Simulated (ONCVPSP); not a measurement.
# An ONCV potential for Ga, from input to tests

Do these settings give a usable potential? It is generated, then checked for transferability, scattering, ghosts and hardness.

Method: ONCVPSP 4.0.1.1 (patched build), PBEsol, scalar-relativistic.

**1. Starting point**

The settings as typed:

| Property | Result |
| --- | --- |
| element | gallium (Ga, Z = 31) |
| type | optimised norm-conserving Vanderbilt (ONCV) |
| frozen core | [Ar] 3d10 |
| valence charge | 3 |
| reference configuration | 4s2 4p1 |
| partial waves | 4s: rc 1.55 bohr, ncon 4, nbas 9, qcut 5.2 1/bohr, 2 projectors, debl 2.2 Ha; 4p: rc 2.35 bohr, ncon 3, nbas 7, qcut 4 1/bohr, 2 projectors, debl 1.8 Ha; d scattering state at 0.45 Ha: rc 2.20 bohr, ncon 4, nbas 8, qcut 4.4 1/bohr, 2 projectors, debl 0.9 Ha |
| local potential | polynomial inside 1.35 bohr (lpopt 5, dvloc0 0 Ha) |
| core correction | Teter function fitted to the true core (icmod 2), fcfact 0.65 |

An earlier all-electron run gives the scale for the radii.

All-electron outer shells of the reference configuration (PBEsol, scalar-relativistic, ld1.x):

```csv
shell,level (eV),outermost node (bohr),outermost maximum (bohr)
3p,-98.68,0.24,0.56
3d,-19.16,–,0.53
4s,-8.96,0.81,1.90
4p,-2.57,0.87,2.53
```

**2. Generation**

Input file Ga.dat:

```
# ATOM AND REFERENCE CONFIGURATION
# atsym  z   nc   nv     iexc    psfile
  Ga 31.00    6    2  -116133      upf
#
#   n    l    f
    1    0    2.00
    2    0    2.00
    2    1    6.00
    3    0    2.00
    3    1    6.00
    3    2   10.00
    4    0    2.00
    4    1    1.00
#
# PSEUDOPOTENTIAL AND OPTIMIZATION
# lmax
    2
#
#   l,   rc,      ep,       ncon, nbas, qcut
    0    1.55    0.00    4    9    5.20
    1    2.35    0.00    3    7    4.00
    2    2.20    0.45    4    8    4.40
#
# LOCAL POTENTIAL
# lloc, lpopt,  rc(5),   dvloc0
    4    5    1.35    0.00
#
# VANDERBILT-KLEINMAN-BYLANDER PROJECTORs
# l, nproj, debl
    0    2    2.20
    1    2    1.80
    2    2    0.90
#
# MODEL CORE CHARGE
# icmod, fcfact, rcfact
    2    0.65    1.05
#
# LOG DERIVATIVE ANALYSIS
# epsh1, epsh2, depsh
   -2.00    5.00    0.02
#
# OUTPUT GRID
# rlmax, drl
    6.00    0.01
#
# TEST CONFIGURATIONS
# ncnf
    4
# nvcnf
#   n    l    f
    2
    4    0    2.00
    4    1    0.00
#
    2
    4    0    1.00
    4    1    0.00
#
    2
    4    0    2.00
    4    1    0.50
#
    2
    4    0    0.00
    4    1    3.00
#
```

The run is started by

```
oncvpsp.x < Ga.dat > Ga.out
```

What the program wrote to Ga.out (without the consistency checks and plot data):

```text
ONCVPSP  (Optimized Norm-Conservinng Vanderbilt PSeudopotential)
scalar-relativistic version 4.0.1.1, modified

#   n    l    f        energy (Ha)
    1    0    2.00    -3.7561965E+02
    2    0    2.00    -4.6348649E+01
    2    1    6.00    -4.0359209E+01
    3    0    2.00    -5.4307204E+00
    3    1    6.00    -3.6264969E+00
    3    2   10.00    -7.0419174E-01
    4    0    2.00    -3.2937413E-01
    4    1    1.00    -9.4479440E-02

Reference configufation results
  iterations    32
  all-electron total energy (Ha)   -1.94245904D+03

Begin loop to  construct optimized pseudo wave functions
and semi-local pseudopoentials for all angular momenta

   Wellstate for l =  0  n =  6
     eigenvalue =   1.8706
     asymptotic potential =   2.3706
     half-point radius =  4.0712

Calculating optimized projector #   1

 for l=   0

    Fraction of norm inside rc  0.181891
    Optimizing pswf for qcut=   5.21 a_B^-1,  ecut=  13.59 Ha
    Residual kinetic energy error=  9.66D-05 Ha

    Energy error per electron        Cutoff
         Ha          eV             Ha
         0.01000     0.27211        5.03
         0.00100     0.02721        7.48
         0.00010     0.00272       12.79
         0.00001     0.00027       93.99

Calculating optimized projector #   2

 for l=   0

    Fraction of norm inside rc  0.095026
    Optimizing pswf for qcut=   5.21 a_B^-1,  ecut=  13.59 Ha
    Residual kinetic energy error=  7.61D-04 Ha

    Energy error per electron        Cutoff
         Ha          eV             Ha
         0.01000     0.27211        9.04
         0.00100     0.02721       13.17
         0.00010     0.00272       28.23
         0.00001     0.00027      121.39

   Wellstate for l =  1  n =  6
     eigenvalue =   1.7055
     asymptotic potential =   2.2055
     half-point radius =  4.6608

Calculating optimized projector #   1

 for l=   1

    Fraction of norm inside rc  0.269302
    Optimizing pswf for qcut=   4.00 a_B^-1,  ecut=   7.99 Ha
    Residual kinetic energy error=  1.16D-05 Ha

    Energy error per electron        Cutoff
         Ha          eV             Ha
         0.01000     0.27211        1.36
         0.00100     0.02721        2.47
         0.00010     0.00272        6.08
         0.00001     0.00027        8.74

Calculating optimized projector #   2

 for l=   1

    Fraction of norm inside rc  0.147247
    Optimizing pswf for qcut=   4.00 a_B^-1,  ecut=   7.99 Ha
    Residual kinetic energy error=  2.83D-04 Ha

    Energy error per electron        Cutoff
         Ha          eV             Ha
         0.01000     0.27211        4.34
         0.00100     0.02721        6.76
         0.00010     0.00272       13.12
         0.00001     0.00027       35.32

   Wellstate for l =  2  n =  4
     eigenvalue =   0.4500
     asymptotic potential =   0.9500
     half-point radius =  3.9302

   Wellstate for l =  2  n =  5
     eigenvalue =   1.3500
     asymptotic potential =   1.8500
     half-point radius =  4.2451

Calculating optimized projector #   1

 for l=   2

    Fraction of norm inside rc  0.191288
    Optimizing pswf for qcut=   4.40 a_B^-1,  ecut=   9.69 Ha
    Residual kinetic energy error=  1.48D-03 Ha

    Energy error per electron        Cutoff
         Ha          eV             Ha
         0.01000     0.27211        5.51
         0.00100     0.02721       11.77
         0.00010     0.00272       45.27
         0.00001     0.00027       54.50

Calculating optimized projector #   2

 for l=   2

    Fraction of norm inside rc  0.267472
    Optimizing pswf for qcut=   4.40 a_B^-1,  ecut=   9.69 Ha
    Residual kinetic energy error=  7.60D-02 Ha

    Energy error per electron        Cutoff
         Ha          eV             Ha
         0.01000     0.27211       25.40
         0.00100     0.02721       60.59
         0.00010     0.00272       71.10
         0.00001     0.00027      102.40

Construct Vanderbilt / Kleinmman-Bylander projectors

B matrix Hermiticity error, ll=   0
   1   2   -1.0415E-04

  Orthonormal projector coefficients -1.1310E+01  2.8655E+00

B matrix Hermiticity error, ll=   1
   1   2   -5.8934E-05

  Orthonormal projector coefficients  3.6974E+00  3.9094E-01

B matrix Hermiticity error, ll=   2
   1   2    4.3338E-05

  Orthonormal projector coefficients -8.8511E+00  8.6552E-01

Model core correction analysis
  based on d2Exc/dn_idn_j

d2excae - all-electron derivatives

   -3.283828D-02   -2.472083D-02
   -2.471605D-02   -2.958694D-02

d2excps - pseudofunction derivatives with no core correction

   -4.461620D-02   -2.889039D-02
   -2.889029D-02   -3.107684D-02

rms 2nd derivative error    6.628513E-03

amplitude prefactor, scale prefactor
   12.4916    1.1593

d2excps - pseudofunction derivatives with core correction

   -3.377546D-02   -2.542606D-02
   -2.542172D-02   -3.031923D-02

rms 2nd derivative error    7.761886E-04

Pseudoatom total energy   -2.151546

Diagnostic tests using Vanderbilt-Kleinman-Bylander pseudopotentials
  1 or more projectors used as specified by nproj input data

   l    rcore       rmatch      e in        delta e   norm test  slope test

   0   1.5507269   1.5978104  -0.3293741  -0.0000000   1.0000455   1.0000370
run_diag: lschvkbbe ERROR   2   1   0  60  1.87062588E+00  1.63356329E+00
   0   1.5507269   1.5978104   1.8706259  -0.2370626   0.1766222   0.2258854

   1   2.3571867   2.4287560  -0.0944794   0.0000069   1.0000371   0.9993033
   1   2.3571867   2.4287560   1.7055206   0.0000211   1.0001357   1.0001357

   2   2.2070704   2.2740819   0.4500000   0.0000057   1.0002265   1.0002265
run_diag: lschvkbbe ERROR   2   3   2  60  1.35000001E+00  1.16500001E+00
   2   2.2070704   2.2740819   1.3500000  -0.1850000   0.0864948   0.1512353

 Testing for bound ghosts
   n   l    E NL Schr. Eq   E Basis Diag.   E Cutoff

       0                       -8.144701    143.90  WARNING - GHOST(-)
   1   0       -0.329374       -0.304350    143.90

   2   1       -0.094473       -0.084392     39.70

 Testing for highly-localized positive-energy ghosts
       l    <radius>/rc     E Basis Diag.   E Cutoff

Test configuration 0

   n   l     f        eae           eps        diff
   1   0  2.0000 -375.61965393
   2   0  2.0000  -46.34864928
   2   1  6.0000  -40.35920948
   3   0  2.0000   -5.43072042
   3   1  6.0000   -3.62649692
   3   2 10.0000   -0.70419174
   4   0  2.0000   -0.32937413   -0.32937414   -8.28D-09
   4   1  1.0000   -0.09447944   -0.09447251    6.93D-06

    Total energies and differences
      AE_ref= -1.94245904D+03  AE_tst= -1.94245904D+03  dif=  0.00D+00
      PS_ref= -2.15154620D+00  PS_tst= -2.15154620D+00  dif= -8.88D-16
      PSP excitation error=  8.88D-16

Test configuration 1

   n   l     f        eae           eps        diff
   1   0  2.0000 -375.92733777
   2   0  2.0000  -46.65355864
   2   1  6.0000  -40.66447422
   3   0  2.0000   -5.73608184
   3   1  6.0000   -3.93199529
   3   2 10.0000   -1.00907077
   4   0  2.0000   -0.60131681   -0.60244775   -1.13D-03

    Total energies and differences
      AE_ref= -1.94245904D+03  AE_tst= -1.94225032D+03  dif=  2.09D-01
      PS_ref= -2.15154620D+00  PS_tst= -1.94290681D+00  dif=  2.09D-01
      PSP excitation error=  8.81D-05

Test configuration 2

   n   l     f        eae           eps        diff
   1   0  2.0000 -376.37605627
   2   0  2.0000  -47.09223196
   2   1  6.0000  -41.10399110
   3   0  2.0000   -6.17882276
   3   1  6.0000   -4.37474556
   3   2 10.0000   -1.44746884
   4   0  1.0000   -0.95668758   -0.96684471   -1.02D-02

    Total energies and differences
      AE_ref= -1.94245904D+03  AE_tst= -1.94147356D+03  dif=  9.85D-01
      PS_ref= -2.15154620D+00  PS_tst= -1.16107866D+00  dif=  9.90D-01
      PSP excitation error= -4.99D-03

Test configuration 3

   n   l     f        eae           eps        diff
   1   0  2.0000 -375.76202856
   2   0  2.0000  -46.49009673
   2   1  6.0000  -40.50078163
   3   0  2.0000   -5.57232879
   3   1  6.0000   -3.76816382
   3   2 10.0000   -0.84569045
   4   0  2.0000   -0.45774685   -0.45804009   -2.93D-04
   4   1  0.5000   -0.20636738   -0.20622679    1.41D-04

    Total energies and differences
      AE_ref= -1.94245904D+03  AE_tst= -1.94238455D+03  dif=  7.45D-02
      PS_ref= -2.15154620D+00  PS_tst= -2.07708408D+00  dif=  7.45D-02
      PSP excitation error=  2.78D-05

Test configuration 4

   n   l     f        eae           eps        diff
   1   0  2.0000 -375.75606837
   2   0  2.0000  -46.47847986
   2   1  6.0000  -40.48924072
   3   0  2.0000   -5.56664160
   3   1  6.0000   -3.76227330
   3   2 10.0000   -0.83584372
   4   1  3.0000   -0.14787032   -0.14889268   -1.02D-03

    Total energies and differences
      AE_ref= -1.94245904D+03  AE_tst= -1.94196695D+03  dif=  4.92D-01
      PS_ref= -2.15154620D+00  PS_tst= -1.65738379D+00  dif=  4.94D-01
      PSP excitation error= -2.07D-03
```

It took 4.6 s on 1 thread of Neoverse-V1, shared host.

All-electron and pseudo partial waves u(r) = r·R(r), from the program's wave files:

| r (bohr) | 4p AE | 4p PS |
| --- | --- | --- |
| 0.118 | 0.1234 | 0.0031 |
| 0.235 | -0.0014 | 0.0124 |
| 0.353 | -0.1496 | 0.0277 |
| 0.470 | -0.2077 | 0.0487 |
| 0.588 | -0.1871 | 0.0755 |
| 0.705 | -0.1214 | 0.1070 |
| 0.822 | -0.0361 | 0.1431 |
| 0.940 | 0.0543 | 0.1833 |
| 1.058 | 0.1409 | 0.2262 |
| 1.175 | 0.2191 | 0.2702 |
| 1.292 | 0.2882 | 0.3144 |
| 1.410 | 0.3483 | 0.3579 |
| 1.528 | 0.3993 | 0.3990 |
| 1.645 | 0.4414 | 0.4366 |
| 1.763 | 0.4762 | 0.4703 |
| 1.880 | 0.5039 | 0.4990 |
| 1.998 | 0.5256 | 0.5227 |
| 2.115 | 0.5417 | 0.5405 |
| 2.232 | 0.5530 | 0.5527 |
| 2.350 | 0.5601 | 0.5601 |
| 2.468 | 0.5636 | 0.5635 |
| 2.585 | 0.5638 | 0.5638 |
| 2.702 | 0.5613 | 0.5613 |
| 2.820 | 0.5564 | 0.5564 |
| 2.938 | 0.5495 | 0.5495 |
| 3.055 | 0.5409 | 0.5409 |

Densities times 4π (e/bohr³); a dash where the program caps the true core:

| r (bohr) | pseudo valence | true core | model core |
| --- | --- | --- | --- |
| 0.118 | 0.004525 | – | 5.08 |
| 0.353 | 0.02446 | – | 4.654 |
| 0.588 | 0.08928 | – | 3.902 |
| 0.822 | 0.2005 | – | 2.987 |
| 1.058 | 0.3286 | – | 2.07 |
| 1.292 | 0.4133 | 2.545 | 1.296 |
| 1.528 | 0.4367 | 0.912 | 0.7195 |
| 1.763 | 0.3927 | 0.3582 | 0.3502 |
| 1.998 | 0.3208 | 0.1507 | 0.1451 |
| 2.232 | 0.2479 | 0.06677 | 0.0491 |
| 2.468 | 0.1845 | 0.03044 | 0.01216 |
| 2.702 | 0.1349 | 0.01432 | 0.001763 |
| 2.938 | 0.09727 | 0.006823 | 3.282e-05 |

**3. The configuration tests of the same run**

Excitation and ionisation energies from 4s2 4p1, with the error of the potential.

```csv
valence configuration,charge,ΔE all-electron (eV),error AE − PS (meV)
4s2 4p0,+1,5.680,+2.4
4s1 4p0,+2,26.816,-136
4s2 4p0.5,+0.5,2.027,+0.8
4s0 4p3,0,13.391,-56
```

**4. Does it scatter like the atom?**

Taken from the files of the generation run. The phase is arctan(r·R′/R) of the radial function R, unwrapped, with energies in Ha. A pole is an energy at which the radial function vanishes at the test radius. The pseudo phase is shifted by a multiple of π to meet the all-electron one at the reference energy. Levels narrower than the energy grid can be missing from the poles. The last column is the largest difference on the grid between −0.5 and +0.5 Ha.

| channel | radius (bohr) | reference (Ha) | poles AE | poles PS | window around the reference with phases within 0.05 rad (Ha) | largest difference near zero (rad) |
| --- | --- | --- | --- | --- | --- | --- |
| s | 1.57 | -0.33 | 3.90 | 3.86 | the whole range | 0.000 |
| p | 2.39 | -0.09 | 1.08 | 1.08, 4.56 | below 2.7 | 0.000 |
| d | 2.23 | 0.45 | -0.66, 2.55 | 0.05, 2.67 | 0.2 to 3.2 | 3.005 |

Phases (rad) along the scan:

| E (Ha) | d AE | d PS | s AE | s PS |
| --- | --- | --- | --- | --- |
| -1.98 | 1.288 | 1.311 | 0.976 | 0.973 |
| -1.62 | 1.248 | 1.283 | 0.853 | 0.851 |
| -1.26 | 1.178 | 1.245 | 0.666 | 0.665 |
| -0.90 | 0.925 | 1.191 | 0.378 | 0.378 |
| -0.54 | -1.821 | 1.103 | -0.030 | -0.030 |
| -0.18 | -2.079 | 0.926 | -0.468 | -0.468 |
| 0.18 | -2.407 | -2.368 | -0.807 | -0.807 |
| 0.54 | -3.143 | -3.142 | -1.030 | -1.030 |
| 0.90 | -3.970 | -3.968 | -1.175 | -1.175 |
| 1.26 | -4.341 | -4.341 | -1.275 | -1.275 |
| 1.62 | -4.511 | -4.510 | -1.347 | -1.347 |
| 1.98 | -4.609 | -4.605 | -1.402 | -1.402 |
| 2.34 | -4.678 | -4.668 | -1.445 | -1.445 |
| 2.70 | -4.736 | -4.716 | -1.481 | -1.481 |
| 3.06 | -4.794 | -4.756 | -1.512 | -1.512 |
| 3.42 | -4.863 | -4.793 | -1.539 | -1.540 |
| 3.78 | -4.968 | -4.830 | -1.563 | -1.565 |
| 4.14 | -5.192 | -4.871 | -1.586 | -1.589 |
| 4.50 | -5.965 | -4.920 | -1.608 | -1.614 |
| 4.86 | -7.154 | -4.984 | -1.630 | -1.639 |

**5. Plane-wave cutoff and ghosts**

From the same output: the cutoffs (Ha) at which the residual kinetic energy of the hardest occupied pseudo-wave falls to 1 and 0.1 mHa per electron are 7.5 Ha and 13 Ha.

The program's own ghost test: GHOST(-) flagged for s at -221.6 eV; no localised positive-energy state flagged.

Cutoff (Ha) at which the first wave of each channel reaches a given error (Ha per electron):

| error | s | p | d |
| --- | --- | --- | --- |
| 1.0e-02 | 5.0 | 1.4 | 5.5 |
| 3.2e-03 | 6.3 | 1.8 | 8.2 |
| 1.0e-03 | 7.5 | 2.5 | 11.8 |
| 3.2e-04 | 8.9 | 4.7 | 36.5 |
| 1.0e-04 | 12.8 | 6.1 | 45.3 |
| 3.2e-05 | 64.7 | 7.1 | 49.0 |
| 1.0e-05 | 94.0 | 8.7 | 54.5 |

**6. What came out**

| quantity | value |
| --- | --- |
| cutoffs for 1 and 0.1 mHa per electron, occupied waves | 7.5 Ha and 13 Ha |
| bound ghosts | s at -221.63 eV |
| GHOST(+) flags | none at low energy |
| largest test error (AE − PS) | -136 meV, for 4s1 4p0 |
| largest phase difference near zero energy, channels read | 3.005 rad |
| rms error of d²Exc/dn², without and with the model core | 6.63 and 0.78 mHa |

**Reading.** A bound ghost (s) makes it unfit for use: electrons can fall into a state that the atom doesn't have. The worst unpolarised test, 4s1 4p0, is off by 136 meV on 26.8 eV; by total energies transferability rates as poor. The potential is soft on the atom at that tolerance: the looser tolerance needs 7.5 Ha. At the looser tolerance the 4s wave is the slowest; 4p needs 2 Ha. That counts occupied waves only; other projectors can need more. Near zero energy the largest phase difference among the channels read is 3.00 rad, in the d channel. A step near π is an extra or missing state, not a misfit of shape. The pseudo curves have a pole with no partner nearby in the atom's: d at 0.05 Ha. At positive energy that is a spurious or a displaced resonance.
